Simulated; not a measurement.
I need a calculation of the dielectric tensor and Born charges of LaCuSeO, space group P4/nmm. Use the program's Python interface. Use: LDA, PAW, cutoff 380 eV, 2×2×1 k-points, fixed occupations.

Input file `lacuseo.cif`:
```cif
data_LaCuSeO
_cell_length_a 4.067120
_cell_length_b 4.067120
_cell_length_c 8.797500
_cell_angle_alpha 90.00000
_cell_angle_beta 90.00000
_cell_angle_gamma 90.00000
_symmetry_space_group_name_H-M 'P 1'
_symmetry_Int_Tables_number 1
loop_
_symmetry_equiv_pos_as_xyz
'x, y, z'
loop_
_atom_site_label
_atom_site_type_symbol
_atom_site_fract_x
_atom_site_fract_y
_atom_site_fract_z
La1 La    0.500000    0.000000    0.139800
La2 La    0.000000    0.500000    0.860200
Cu3 Cu    0.500000    0.500000    0.500000
Cu4 Cu    0.000000    0.000000    0.500000
Se5 Se    0.500000    0.000000    0.669800
Se6 Se    0.000000    0.500000    0.330200
O7 O    0.500000    0.500000    0.000000
O8 O    0.000000    0.000000    0.000000
```

`eps.py`:
```python
import dft as az
from ase.io import read
import numpy as np

atoms = read("lacuseo.cif")
structure = az.Crystal.from_ase(atoms)

model = (
    structure.calculation()
    .scf(algorithm="density_mixing")
    .basis(380)
    .kpoints(length=9)
    .functional("lda")
    .occupations("fixed")
    .dielectric()
)
result = model.run(threads=1)
response = result.dielectric
eps = np.asarray(response.eps_inf)

print("eps_inf")
print(np.round(eps, 3) + 0.0)
for site, z in zip(result.lattice.sites, response.zstar_e):
    print(f"{site.symbol:2s} Z* trace/3 = {np.trace(z) / 3:+.3f} e")
print(f"charge neutrality missed by {response.zstar_sum_residual_pre_e:.4f} e before the sum rule")
```

Running `python eps.py` prints:
```text
DeckWarning: basis.ecutwfc = 380 eV is below the records' recommended 420 eV, and the density's cutoff is lower with it unless basis.ecutrho_ratio is high enough to keep the records' density cutoff: compare with a run at a higher cutoff
eps_inf
[[8.729 0.    0.   ]
 [0.    8.729 0.   ]
 [0.    0.    7.324]]
La Z* trace/3 = +4.785 e
La Z* trace/3 = +4.785 e
Cu Z* trace/3 = +0.902 e
Cu Z* trace/3 = +0.902 e
Se Z* trace/3 = -2.341 e
Se Z* trace/3 = -2.341 e
O  Z* trace/3 = -3.346 e
O  Z* trace/3 = -3.346 e
charge neutrality missed by 0.0030 e before the sum rule
```
(Warnings from the package without file and line.)

Caveats:
- These settings explore the input space; cutoff and mesh may be short of convergence.
- The cutoff lies under the one recommended for these potentials.
- Spin is left out of this run.
- With fixed filling the reported Fermi level is the top filled level among the k-points of the SCF.
- Energy and stress may still move on a finer k-point mesh.
- Averages over directions belong to no single polarisation, least of all in layered crystals.
- Pressure is positive in compression.
- Without a Hubbard U or exact exchange, semilocal functionals often make such 3d compounds metallic or too weakly gapped.
- The structure is a deposited one; some such entries were measured under pressure or heat, so a shift against it needn't be the functional's error alone.
- This is the electronic (clamped-ion) response; a semilocal gap that is too small tends to raise it. The typed mesh is that of the SCF; the response is solved on denser meshes that the run picks.
- Finished in 5.2 min on 1 thread of Arm Neoverse V1, with other jobs on the host, peak memory 1.4 GiB.

(Lines on the test bed's own set-up are left out of the output.)
